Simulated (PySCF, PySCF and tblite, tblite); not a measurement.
# C6H12O2: a path driven as ring inversion, and NMR exchange, part 2 of 4

PySCF and tblite. Atoms count from 0. Earlier steps stand in the parts before.

## 14. Shieldings, start: PBE/pcSseg-1 in tetrahydrofuran

Job settings and geometry (Å):

```
{"job": {"kind": "nmr", "xc": "PBE", "basis": "pcSseg-1", "solvent": "tetrahydrofuran", "pop": false}, "charge": 0, "multiplicity": 1}
C     -1.615917    -0.005463    -0.346480
C     -1.173333     1.316705     0.304080
O     -0.013279     1.879932    -0.264223
C      1.217204     1.299057     0.102392
C      1.525614    -0.027842    -0.612853
C      1.209539    -1.256079     0.256127
O      0.079675    -1.129385     1.084153
C     -1.175786    -1.238373     0.459527
H     -2.703829    -0.029789    -0.419525
H     -1.219425    -0.037423    -1.361325
H     -1.034136     1.166828     1.383393
H     -1.942301     2.077949     0.148731
H      1.258082     1.148644     1.189821
H      1.960345     2.049593    -0.179401
H      2.585318    -0.067220    -0.867677
H      0.963901    -0.052188    -1.546701
H      2.033339    -1.416768     0.958173
H      1.114969    -2.148787    -0.381286
H     -1.871099    -1.386376     1.291336
H     -1.204030    -2.132335    -0.182506
```

Log:

```text
coarse grid: 16128 points
cycle   1  E = -385.5094813545  dE =  7.984e-01  |g| = 8.558e-01  |ddm| = 3.888e+00
cycle   2  E = -385.1891225863  dE =  3.204e-01  |g| = 1.547e+00  |ddm| = 2.735e+00
cycle   3  E = -385.6506964595  dE = -4.616e-01  |g| = 1.962e-01  |ddm| = 2.091e+00
cycle   4  E = -385.6574243864  dE = -6.728e-03  |g| = 7.384e-02  |ddm| = 2.025e-01
cycle   5  E = -385.6586191247  dE = -1.195e-03  |g| = 1.611e-02  |ddm| = 6.931e-02
cycle   6  E = -385.6586726111  dE = -5.349e-05  |g| = 2.784e-03  |ddm| = 1.677e-02
cycle   7  E = -385.6586737635  dE = -1.152e-06  |g| = 1.568e-03  |ddm| = 3.502e-03
final grid: 154128 points
cycle   8  E = -385.7569353349  dE = -3.931e-05  |g| = 2.468e-02  |ddm| = 5.310e-02
cycle   9  E = -385.7566149647  dE =  3.204e-04  |g| = 4.824e-02  |ddm| = 4.952e-02
cycle  10  E = -385.7570519185  dE = -4.370e-04  |g| = 3.672e-03  |ddm| = 3.499e-02
cycle  11  E = -385.7570548349  dE = -2.916e-06  |g| = 5.994e-04  |ddm| = 4.140e-03
cycle  12  E = -385.7570549133  dE = -7.841e-08  |g| = 1.149e-04  |ddm| = 7.140e-04
cycle  13  E = -385.7570549156  dE = -2.302e-09  |g| = 4.842e-05  |ddm| = 1.452e-04
cycle  14  E = -385.7570549160  dE = -3.885e-10  |g| = 1.293e-05  |ddm| = 4.604e-05
converged SCF energy = -385.7570549160

GIAO shielding tensors (ppm)
atom      isotropic    diamagn.    paramagn.     s11        s22        s33       span
  0 C      142.659     252.340    -109.681    129.120    139.345    159.511     30.390
  1 C      108.914     245.022    -136.107     76.682     89.125    160.935     84.253
  2 O      262.700     395.794    -133.094    210.567    267.557    309.976     99.409
  3 C      108.939     245.038    -136.099     76.697     89.132    160.988     84.291
  4 C      142.647     252.328    -109.681    129.056    139.360    159.526     30.470
  5 C      107.684     244.219    -136.535     77.608     91.721    153.722     76.114
  6 O      289.751     398.809    -109.058    269.694    285.042    314.518     44.824
  7 C      107.663     244.200    -136.537     77.615     91.707    153.668     76.053
  8 H       29.682      30.307      -0.625     25.455     28.308     35.284      9.829
  9 H       29.669      32.627      -2.958     27.432     28.580     32.994      5.562
 10 H       27.614      30.628      -3.014     23.624     27.617     31.602      7.978
 11 H       27.292      28.901      -1.609     21.579     27.435     32.864     11.285
 12 H       27.612      30.638      -3.026     23.625     27.615     31.595      7.970
 13 H       27.292      28.912      -1.619     21.578     27.434     32.865     11.287
 14 H       29.680      30.322      -0.642     25.454     28.306     35.281      9.826
 15 H       29.668      32.627      -2.959     27.433     28.577     32.994      5.562
 16 H       27.595      29.398      -1.803     22.021     27.130     33.633     11.612
 17 H       27.832      29.416      -1.584     22.976     27.724     32.796      9.821
 18 H       27.595      29.389      -1.794     22.024     27.130     33.631     11.608
 19 H       27.832      29.405      -1.573     22.971     27.727     32.798      9.828
```

Wall time 21 s (1 thread of Arm Neoverse V2, shared host); peak memory 0.9 GiB.

This run: HOMO -5.43 eV, LUMO 0.72 eV; dipole 1.51 D.

## 15. Shieldings, saddle of leg 1: PBE/pcSseg-1 in tetrahydrofuran

Job settings and geometry (Å):

```
{"job": {"kind": "nmr", "xc": "PBE", "basis": "pcSseg-1", "solvent": "tetrahydrofuran", "pop": false}, "charge": 0, "multiplicity": 1}
C     -1.691178     0.214021     0.407919
C     -1.250146     1.455647    -0.369866
O      0.130615     1.731505    -0.533307
C      1.097272     1.094825     0.274827
C      1.693306    -0.137634    -0.434369
C      1.283535    -1.473878     0.204182
O     -0.000259    -1.496703     0.777600
C     -1.084912    -1.121731    -0.051956
H     -1.468237     0.323970     1.470693
H     -2.777007     0.170500     0.307047
H     -1.711149     2.330591     0.116075
H     -1.648189     1.394600    -1.390819
H      0.699941     0.816992     1.254387
H      1.877848     1.847707     0.421795
H      2.781799    -0.086811    -0.433585
H      1.367028    -0.095736    -1.475101
H      1.944518    -1.704324     1.044265
H      1.382375    -2.277209    -0.543388
H     -1.839128    -1.910440     0.057121
H     -0.788034    -1.075892    -1.103519
```

Log:

```text
coarse grid: 16128 points
cycle   1  E = -385.4959072847  dE =  7.893e-01  |g| = 8.676e-01  |ddm| = 3.867e+00
cycle   2  E = -385.1705358717  dE =  3.254e-01  |g| = 1.564e+00  |ddm| = 2.724e+00
cycle   3  E = -385.6397964925  dE = -4.693e-01  |g| = 1.960e-01  |ddm| = 2.064e+00
cycle   4  E = -385.6465533233  dE = -6.757e-03  |g| = 7.285e-02  |ddm| = 1.961e-01
cycle   5  E = -385.6477374861  dE = -1.184e-03  |g| = 1.568e-02  |ddm| = 6.875e-02
cycle   6  E = -385.6477893577  dE = -5.187e-05  |g| = 2.344e-03  |ddm| = 1.655e-02
cycle   7  E = -385.6477902952  dE = -9.374e-07  |g| = 1.237e-03  |ddm| = 2.921e-03
final grid: 154128 points
cycle   8  E = -385.7462089813  dE = -6.501e-05  |g| = 2.466e-02  |ddm| = 5.926e-02
cycle   9  E = -385.7458973171  dE =  3.117e-04  |g| = 4.764e-02  |ddm| = 4.892e-02
cycle  10  E = -385.7463271112  dE = -4.298e-04  |g| = 3.872e-03  |ddm| = 3.433e-02
cycle  11  E = -385.7463303136  dE = -3.202e-06  |g| = 6.431e-04  |ddm| = 4.312e-03
cycle  12  E = -385.7463304064  dE = -9.278e-08  |g| = 1.145e-04  |ddm| = 7.941e-04
cycle  13  E = -385.7463304088  dE = -2.439e-09  |g| = 3.780e-05  |ddm| = 1.353e-04
cycle  14  E = -385.7463304091  dE = -2.323e-10  |g| = 1.410e-05  |ddm| = 3.835e-05
converged SCF energy = -385.7463304091

GIAO shielding tensors (ppm)
atom      isotropic    diamagn.    paramagn.     s11        s22        s33       span
  0 C      145.312     251.098    -105.786    127.058    138.535    170.342     43.283
  1 C      105.318     240.935    -135.617     67.413     96.541    151.999     84.586
  2 O      290.647     397.406    -106.759    241.572    283.802    346.567    104.996
  3 C      118.415     246.806    -128.391     85.971    102.897    166.376     80.405
  4 C      144.982     251.986    -107.005    120.489    139.374    175.082     54.593
  5 C      107.979     242.473    -134.494     70.970     94.085    158.881     87.910
  6 O      285.050     398.528    -113.478    237.970    286.926    330.256     92.286
  7 C      112.199     246.796    -134.596     79.771    102.051    154.776     75.006
  8 H       28.960      31.481      -2.521     27.065     27.569     32.245      5.180
  9 H       29.945      29.522       0.423     25.544     28.274     36.018     10.474
 10 H       27.008      27.818      -0.811     21.223     27.211     32.589     11.366
 11 H       27.109      29.261      -2.152     22.179     26.619     32.530     10.351
 12 H       27.110      31.926      -4.816     25.134     26.358     29.838      4.704
 13 H       27.594      29.315      -1.721     21.979     27.715     33.090     11.110
 14 H       29.684      30.152      -0.469     25.742     28.227     35.082      9.341
 15 H       29.390      32.221      -2.831     27.507     28.170     32.493      4.987
 16 H       27.588      29.086      -1.498     22.061     27.026     33.676     11.614
 17 H       27.272      28.579      -1.307     21.920     27.270     32.627     10.707
 18 H       27.389      29.149      -1.760     21.998     27.501     32.668     10.670
 19 H       27.997      31.841      -3.844     25.622     27.016     31.354      5.732
```

Run time: 20 s. Hardware: 1 thread of Arm Neoverse V2, shared host; peak memory 0.91 GiB.

In short: HOMO -5.21 eV, LUMO 0.77 eV; dipole 0.80 D.

## 16. Shieldings, end: PBE/pcSseg-1 in tetrahydrofuran

Job settings and geometry (Å):

```
{"job": {"kind": "nmr", "xc": "PBE", "basis": "pcSseg-1", "solvent": "tetrahydrofuran", "pop": false}, "charge": 0, "multiplicity": 1}
C     -1.859622    -0.110839     0.069042
C     -1.150729     1.094838     0.694397
O     -0.340963     1.849922    -0.178565
C      0.750209     1.188566    -0.778187
C      1.672807     0.440871     0.194587
C      1.375457    -1.059967     0.326720
O      0.113882    -1.410411     0.842126
C     -0.969718    -1.367652    -0.061863
H     -2.704712    -0.346619     0.716503
H     -2.250080     0.165027    -0.911273
H     -0.580990     0.749095     1.566734
H     -1.900471     1.813406     1.034900
H      1.303242     1.998542    -1.262380
H      0.403132     0.503058    -1.565833
H      1.619135     0.920879     1.172634
H      2.700776     0.526103    -0.161243
H      2.091845    -1.496540     1.029710
H      1.520758    -1.536163    -0.655797
H     -1.577339    -2.252146     0.162380
H     -0.598772    -1.473499    -1.089268
```

Log:

```text
coarse grid: 16128 points
cycle   1  E = -385.5072653016  dE =  7.956e-01  |g| = 8.563e-01  |ddm| = 3.881e+00
cycle   2  E = -385.1871948983  dE =  3.201e-01  |g| = 1.548e+00  |ddm| = 2.761e+00
cycle   3  E = -385.6478409784  dE = -4.606e-01  |g| = 2.008e-01  |ddm| = 2.106e+00
cycle   4  E = -385.6549371391  dE = -7.096e-03  |g| = 7.356e-02  |ddm| = 2.053e-01
cycle   5  E = -385.6561275906  dE = -1.190e-03  |g| = 1.632e-02  |ddm| = 7.076e-02
cycle   6  E = -385.6561816342  dE = -5.404e-05  |g| = 3.466e-03  |ddm| = 1.721e-02
cycle   7  E = -385.6561834200  dE = -1.786e-06  |g| = 1.800e-03  |ddm| = 4.136e-03
final grid: 154128 points
cycle   8  E = -385.7547920897  dE = -7.373e-05  |g| = 2.566e-02  |ddm| = 6.086e-02
cycle   9  E = -385.7544473876  dE =  3.447e-04  |g| = 5.013e-02  |ddm| = 5.180e-02
cycle  10  E = -385.7549179891  dE = -4.706e-04  |g| = 3.859e-03  |ddm| = 3.686e-02
cycle  11  E = -385.7549211591  dE = -3.170e-06  |g| = 7.706e-04  |ddm| = 4.525e-03
cycle  12  E = -385.7549212920  dE = -1.329e-07  |g| = 1.358e-04  |ddm| = 9.311e-04
cycle  13  E = -385.7549212951  dE = -3.078e-09  |g| = 6.320e-05  |ddm| = 1.728e-04
cycle  14  E = -385.7549212957  dE = -6.547e-10  |g| = 1.269e-05  |ddm| = 5.721e-05
converged SCF energy = -385.7549212957

GIAO shielding tensors (ppm)
atom      isotropic    diamagn.    paramagn.     s11        s22        s33       span
  0 C      146.931     250.968    -104.037    130.918    148.921    160.953     30.035
  1 C      118.143     245.732    -127.588     82.249    104.662    167.519     85.270
  2 O      275.964     395.322    -119.358    215.591    286.256    326.045    110.455
  3 C      109.801     246.423    -136.623     76.393     99.701    153.308     76.914
  4 C      146.588     251.997    -105.408    134.745    146.611    158.410     23.665
  5 C      101.426     243.181    -141.755     69.689     88.215    146.373     76.685
  6 O      281.612     397.575    -115.963    242.843    287.079    314.914     72.070
  7 C      104.343     245.088    -140.745     67.401     88.411    157.217     89.816
  8 H       29.702      30.004      -0.302     24.435     28.649     36.020     11.585
  9 H       29.770      30.705      -0.934     26.891     27.743     34.677      7.786
 10 H       26.997      31.443      -4.446     24.532     26.163     30.295      5.763
 11 H       27.743      28.885      -1.142     22.003     27.527     33.698     11.695
 12 H       27.202      29.276      -2.074     21.970     27.300     32.337     10.366
 13 H       27.486      31.919      -4.433     24.807     26.401     31.250      6.442
 14 H       29.464      31.251      -1.788     26.996     27.762     33.633      6.636
 15 H       30.055      29.878       0.177     25.108     28.647     36.410     11.302
 16 H       27.059      28.350      -1.291     22.128     26.976     32.072      9.943
 17 H       28.208      29.818      -1.610     22.727     28.644     33.252     10.525
 18 H       26.927      28.831      -1.904     21.588     26.999     32.194     10.606
 19 H       28.028      30.994      -2.966     24.088     27.938     32.059      7.972
```

Wall time 20 s (1 thread of Arm Neoverse V2, shared host); peak memory 0.92 GiB.

In short: HOMO -5.50 eV, LUMO 0.72 eV; dipole 1.57 D.

## 17. Single-point energy, minimum 1: PBE/pcSseg-1 in tetrahydrofuran

Job settings and geometry (Å):

```
{"job": {"kind": "sp", "xc": "PBE", "basis": "pcSseg-1", "solvent": "tetrahydrofuran", "pop": false}, "charge": 0, "multiplicity": 1}
C     -1.705180     0.232514     0.420616
C     -1.063188     1.330648    -0.435585
O      0.088630     1.948478     0.092712
C      1.125473     1.114887     0.570798
C      1.588643     0.034437    -0.417850
C      1.226798    -1.380132     0.071854
O      0.052766    -1.468597     0.840973
C     -1.165848    -1.187071     0.186345
H     -1.597457     0.483548     1.476395
H     -2.770660     0.213881     0.185543
H     -1.765258     2.162543    -0.543318
H     -0.867521     0.930998    -1.443890
H      0.822166     0.631234     1.509541
H      1.934628     1.814417     0.791079
H      2.668900     0.080743    -0.551955
H      1.136466     0.229158    -1.390471
H      2.005308    -1.741413     0.749115
H      1.169140    -2.064400    -0.788969
H     -1.887118    -1.896228     0.609275
H     -1.080913    -1.385950    -0.890440
```

Log:

```text
coarse grid: 16128 points
cycle   1  E = -385.5051317170  dE =  7.967e-01  |g| = 8.580e-01  |ddm| = 3.875e+00
cycle   2  E = -385.1842867631  dE =  3.208e-01  |g| = 1.551e+00  |ddm| = 2.729e+00
cycle   3  E = -385.6460678191  dE = -4.618e-01  |g| = 2.011e-01  |ddm| = 2.076e+00
cycle   4  E = -385.6531797027  dE = -7.112e-03  |g| = 7.398e-02  |ddm| = 2.023e-01
cycle   5  E = -385.6543833727  dE = -1.204e-03  |g| = 1.639e-02  |ddm| = 7.114e-02
cycle   6  E = -385.6544384014  dE = -5.503e-05  |g| = 3.205e-03  |ddm| = 1.730e-02
cycle   7  E = -385.6544398784  dE = -1.477e-06  |g| = 1.787e-03  |ddm| = 3.913e-03
final grid: 154128 points
cycle   8  E = -385.7531026894  dE = -4.663e-05  |g| = 2.598e-02  |ddm| = 6.021e-02
cycle   9  E = -385.7527410909  dE =  3.616e-04  |g| = 5.122e-02  |ddm| = 5.242e-02
cycle  10  E = -385.7532311138  dE = -4.900e-04  |g| = 3.747e-03  |ddm| = 3.727e-02
cycle  11  E = -385.7532341630  dE = -3.049e-06  |g| = 6.584e-04  |ddm| = 4.271e-03
cycle  12  E = -385.7532342588  dE = -9.579e-08  |g| = 1.257e-04  |ddm| = 8.000e-04
cycle  13  E = -385.7532342613  dE = -2.518e-09  |g| = 6.431e-05  |ddm| = 1.607e-04
cycle  14  E = -385.7532342620  dE = -6.860e-10  |g| = 1.180e-05  |ddm| = 5.688e-05
converged SCF energy = -385.7532342620
```

Run time: 11 s. Hardware: 1 thread of Arm Neoverse V2, shared host; peak memory 0.68 GiB.

In short: HOMO -5.46 eV, LUMO 0.75 eV; dipole 1.84 D.

Single-point energy, minimum 2: PBE/pcSseg-1 in tetrahydrofuran:

Job settings and geometry (Å):

```
{"job": {"kind": "sp", "xc": "PBE", "basis": "pcSseg-1", "solvent": "tetrahydrofuran", "pop": false}, "charge": 0, "multiplicity": 1}
C     -1.696597     0.209093     0.455322
C     -1.021867     1.115693    -0.583453
O      0.059924     1.878209    -0.097880
C      1.073389     1.187661     0.597828
C      1.817717     0.115217    -0.203958
C      1.072596    -1.236018    -0.292257
O      0.148251    -1.460560     0.751084
C     -1.208433    -1.246922     0.444655
H     -1.557027     0.642937     1.446341
H     -2.768380     0.180987     0.252728
H     -1.731827     1.872935    -0.928236
H     -0.716467     0.521063    -1.457423
H      0.683968     0.728126     1.515584
H      1.775565     1.976676     0.878519
H      2.772631    -0.043832     0.297660
H      2.020214     0.487696    -1.208795
H      1.806891    -2.046544    -0.216925
H      0.567603    -1.336351    -1.261393
H     -1.755527    -1.802699     1.212627
H     -1.442195    -1.690952    -0.535793
```

Log:

```text
coarse grid: 16128 points
cycle   1  E = -385.5082189474  dE =  7.966e-01  |g| = 8.556e-01  |ddm| = 3.882e+00
cycle   2  E = -385.1881805313  dE =  3.200e-01  |g| = 1.548e+00  |ddm| = 2.768e+00
cycle   3  E = -385.6485711536  dE = -4.604e-01  |g| = 2.010e-01  |ddm| = 2.113e+00
cycle   4  E = -385.6556830748  dE = -7.112e-03  |g| = 7.356e-02  |ddm| = 2.059e-01
cycle   5  E = -385.6568733808  dE = -1.190e-03  |g| = 1.630e-02  |ddm| = 7.081e-02
cycle   6  E = -385.6569272516  dE = -5.387e-05  |g| = 3.481e-03  |ddm| = 1.725e-02
cycle   7  E = -385.6569290535  dE = -1.802e-06  |g| = 1.804e-03  |ddm| = 4.155e-03
final grid: 154128 points
cycle   8  E = -385.7547557270  dE = -4.635e-05  |g| = 2.626e-02  |ddm| = 6.007e-02
cycle   9  E = -385.7543880057  dE =  3.677e-04  |g| = 5.172e-02  |ddm| = 5.331e-02
cycle  10  E = -385.7548866213  dE = -4.986e-04  |g| = 3.753e-03  |ddm| = 3.806e-02
cycle  11  E = -385.7548896861  dE = -3.065e-06  |g| = 6.669e-04  |ddm| = 4.342e-03
cycle  12  E = -385.7548897848  dE = -9.866e-08  |g| = 1.239e-04  |ddm| = 8.085e-04
cycle  13  E = -385.7548897873  dE = -2.478e-09  |g| = 6.195e-05  |ddm| = 1.595e-04
cycle  14  E = -385.7548897879  dE = -6.252e-10  |g| = 1.167e-05  |ddm| = 5.566e-05
converged SCF energy = -385.7548897879
```

Wall time 12 s (1 thread of Arm Neoverse V2, shared host); peak memory 0.68 GiB.

This run: HOMO -5.50 eV, LUMO 0.72 eV; dipole 1.57 D.

## 18. Single-point energy, saddle of leg 3: PBE/pcSseg-1 in tetrahydrofuran

Job settings and geometry (Å):

```
{"job": {"kind": "sp", "xc": "PBE", "basis": "pcSseg-1", "solvent": "tetrahydrofuran", "pop": false}, "charge": 0, "multiplicity": 1}
C     -1.631476     0.164673     0.461752
C     -1.168774     1.112413    -0.646905
O      0.169212     1.590753    -0.667814
C      1.080009     1.238131     0.347847
C      1.946011     0.025433    -0.012315
C      1.112161    -1.204568    -0.377070
O      0.178025    -1.551383     0.627102
C     -1.170319    -1.294885     0.331600
H     -1.355526     0.548217     1.444537
H     -2.722638     0.153535     0.413809
H     -1.805706     2.008462    -0.604915
H     -1.344493     0.629245    -1.618947
H      0.581133     1.056345     1.303175
H      1.729714     2.112232     0.467994
H      2.579135    -0.205238     0.845264
H      2.580595     0.269342    -0.865184
H      1.782543    -2.065016    -0.496190
H      0.601894    -1.034385    -1.331574
H     -1.727604    -1.895794     1.057168
H     -1.413896    -1.657512    -0.679335
```

Log:

```text
coarse grid: 16128 points
cycle   1  E = -385.5069311438  dE =  7.950e-01  |g| = 8.631e-01  |ddm| = 3.887e+00
cycle   2  E = -385.1779803484  dE =  3.290e-01  |g| = 1.565e+00  |ddm| = 2.810e+00
cycle   3  E = -385.6497533829  dE = -4.718e-01  |g| = 1.982e-01  |ddm| = 2.150e+00
cycle   4  E = -385.6566816002  dE = -6.928e-03  |g| = 7.278e-02  |ddm| = 2.028e-01
cycle   5  E = -385.6578596580  dE = -1.178e-03  |g| = 1.593e-02  |ddm| = 6.901e-02
cycle   6  E = -385.6579130901  dE = -5.343e-05  |g| = 2.370e-03  |ddm| = 1.617e-02
cycle   7  E = -385.6579140324  dE = -9.423e-07  |g| = 1.256e-03  |ddm| = 2.869e-03
final grid: 154128 points
cycle   8  E = -385.7552482232  dE = -2.269e-05  |g| = 2.565e-02  |ddm| = 4.654e-02
cycle   9  E = -385.7549050779  dE =  3.431e-04  |g| = 5.025e-02  |ddm| = 5.258e-02
cycle  10  E = -385.7553714097  dE = -4.663e-04  |g| = 3.607e-03  |ddm| = 3.762e-02
cycle  11  E = -385.7553742730  dE = -2.863e-06  |g| = 5.906e-04  |ddm| = 4.118e-03
cycle  12  E = -385.7553743511  dE = -7.809e-08  |g| = 1.057e-04  |ddm| = 6.958e-04
cycle  13  E = -385.7553743533  dE = -2.244e-09  |g| = 2.221e-05  |ddm| = 1.249e-04
cycle  14  E = -385.7553743534  dE = -6.389e-11  |g| = 1.287e-05  |ddm| = 2.611e-05
converged SCF energy = -385.7553743534
```

Wall time 11 s (1 thread of Arm Neoverse V2, shared host); peak memory 0.68 GiB.

Key values: HOMO -5.30 eV, LUMO 0.77 eV; dipole 1.12 D.

Single-point energy, minimum 3: PBE/pcSseg-1 in tetrahydrofuran:

Job settings and geometry (Å):

```
{"job": {"kind": "sp", "xc": "PBE", "basis": "pcSseg-1", "solvent": "tetrahydrofuran", "pop": false}, "charge": 0, "multiplicity": 1}
C     -1.549465    -0.040386     0.699166
C     -1.298887     1.179982    -0.201590
O     -0.150598     1.101370    -1.010007
C      1.085589     1.306745    -0.371337
C      1.590114     0.126256     0.474692
C      1.240262    -1.238505    -0.143879
O      0.109114    -1.857560     0.424612
C     -1.149580    -1.364919     0.025897
H     -1.001770     0.045502     1.637714
H     -2.612648    -0.060078     0.941622
H     -1.270729     2.094877     0.410286
H     -2.120201     1.267875    -0.919240
H      1.046829     2.217599     0.245928
H      1.783124     1.476537    -1.197171
H      1.178202     0.161063     1.483331
H      2.673239     0.220888     0.560775
H      2.052814    -1.945253     0.043725
H      1.108808    -1.127162    -1.228871
H     -1.848792    -2.152181     0.319554
H     -1.184392    -1.247433    -1.065820
```

Log:

```text
coarse grid: 16128 points
cycle   1  E = -385.5092591938  dE =  7.984e-01  |g| = 8.559e-01  |ddm| = 3.888e+00
cycle   2  E = -385.1885161112  dE =  3.207e-01  |g| = 1.548e+00  |ddm| = 2.739e+00
cycle   3  E = -385.6504782829  dE = -4.620e-01  |g| = 1.963e-01  |ddm| = 2.095e+00
cycle   4  E = -385.6572197187  dE = -6.741e-03  |g| = 7.387e-02  |ddm| = 2.028e-01
cycle   5  E = -385.6584155616  dE = -1.196e-03  |g| = 1.612e-02  |ddm| = 6.935e-02
cycle   6  E = -385.6584691479  dE = -5.359e-05  |g| = 2.775e-03  |ddm| = 1.678e-02
cycle   7  E = -385.6584702946  dE = -1.147e-06  |g| = 1.563e-03  |ddm| = 3.494e-03
final grid: 154128 points
cycle   8  E = -385.7569059723  dE = -3.808e-05  |g| = 2.440e-02  |ddm| = 5.107e-02
cycle   9  E = -385.7565937399  dE =  3.122e-04  |g| = 4.763e-02  |ddm| = 4.878e-02
cycle  10  E = -385.7570202083  dE = -4.265e-04  |g| = 3.662e-03  |ddm| = 3.447e-02
cycle  11  E = -385.7570231014  dE = -2.893e-06  |g| = 6.076e-04  |ddm| = 4.136e-03
cycle  12  E = -385.7570231821  dE = -8.064e-08  |g| = 1.135e-04  |ddm| = 7.223e-04
cycle  13  E = -385.7570231843  dE = -2.238e-09  |g| = 4.819e-05  |ddm| = 1.432e-04
cycle  14  E = -385.7570231847  dE = -3.882e-10  |g| = 1.288e-05  |ddm| = 4.600e-05
converged SCF energy = -385.7570231847
```

Wall time 12 s (1 thread of Arm Neoverse V2, shared host); peak memory 0.69 GiB.

This run: HOMO -5.43 eV, LUMO 0.72 eV; dipole 1.51 D.

(Continued in part 3 of 4.)
